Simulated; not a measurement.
# CmBrN (PbFCl type): a single-point run

The task is a single-point run on CmBrN (PbFCl type). The structure is shown as the input types it.

Program: an electronic-structure code. Level of theory: DFT PBE, scalar-relativistic, plane waves, PAW. These are calculated values, not measurements.

**1. The system as given**

Symmetry: P4/nmm, No. 129, tetragonal system. The conventional cell has a = 3.872 Å, b = 3.872 Å, c = 9.596 Å, α = 90.00°, β = 90.00°, γ = 90.00°. Cm (site symmetry 4mm) has 4 N at 2.27 Å and 4 Br at 3.24 Å as nearest neighbours. N (site symmetry -4m2) has 4 Cm at 2.27 Å as nearest neighbours. Around Br (site symmetry 4mm) lie 4 Cm at 3.24 Å.

Structure file:

```cif
data_structure
_symmetry_space_group_name_H-M 'P4/nmm:1'
_symmetry_Int_Tables_number 129
_cell_length_a 3.8717
_cell_length_b 3.8717
_cell_length_c 9.5964
_cell_angle_alpha 90.000
_cell_angle_beta 90.000
_cell_angle_gamma 90.000
_cell_volume 143.85
loop_
_atom_site_label
_atom_site_type_symbol
_atom_site_symmetry_multiplicity
_atom_site_Wyckoff_symbol
_atom_site_fract_x
_atom_site_fract_y
_atom_site_fract_z
_atom_site_occupancy
Cm1 Cm 2 c 0.50000 0.00000 0.12327 1
N1 N 2 a 0.00000 0.00000 0.00000 1
Br1 Br 2 c 0.50000 0.00000 0.69695 1
```

**2. Running it**

Contents of input.yaml:

```yaml
crystal:
  lattice:
    - [3.8716568869, 0.0, 0.0]
    - [0.0, 3.8716568869, 0.0]
    - [0.0, 0.0, 9.5964452825]
  atoms:
    - { symbol: Cm, position: [0.5, 0.0, 0.1232695952], spin: 6.0 }
    - { symbol: Cm, position: [0.0, 0.5, 0.8767304048], spin: 6.0 }
    - { symbol: "N", position: [0.0, 0.0, 0.0] }
    - { symbol: "N", position: [0.5, 0.5, 0.0] }
    - { symbol: Br, position: [0.5, 0.0, 0.6969520573] }
    - { symbol: Br, position: [0.0, 0.5, 0.3030479427] }
basis:
  ecutwfc: 420
  ecutrho_ratio: 4
kpoints:
  mp_grid: { grid: [8, 8, 4] }
hamiltonian:
  xc: pbe
scf:
  occupations: { method: fermi_dirac, width: 0.3 }
  n_extra_bands: 0
  max_iter: 80
output:
  forces: true
  stress: true
magnetization:
  spin_polarized: true
```

On the command line:

```bash
$ dft run input.yaml --threads 4 --pin off --max-ram 6144MiB --backend cpu --events-out ev --progress --plain --runs-dir out
```

Output:

```text
Error: inconsistent input (scf.n_extra_bands): n_bands = 30 cannot host the net starting moment |Σ_I m_I| = 12.0000 μB: with N_el = 60 the majority spin channel must hold (N_el + |M|)/2 = 36.0000 electrons at no more than one per band — at least 36 bands (30 bands cap the reachable moment at 2·n_bands − N_el = 0.0000 μB); raise scf.n_extra_bands until at least 36 bands are solved (omitted, it auto-derives to 48)
```

Run time: 0.06 s. Hardware: 4 threads of Arm Neoverse V1, shared host; peak memory 0.082 GiB.

**3. Reading the log**

The run ended at the input check. Its message: «inconsistent input (scf.n_extra_bands): n_bands = 30 cannot host the net starting moment |Σ_I m_I| = 12.0000 μB: with N_el = 60 the majority spin channel must hold (N_el + |M|)/2 = 36.0000 electrons at no more than one per band ...»

The suspect setting: scf.n_extra_bands is 0. Too few bands are solved: occupations with a smearing or a moment need empty bands above the filled ones.

The cure: leave the band count at its default.

**4. Results**

```
quantity          value
  ending        refused
   cause  too few bands
```

Nothing from this run should be quoted.
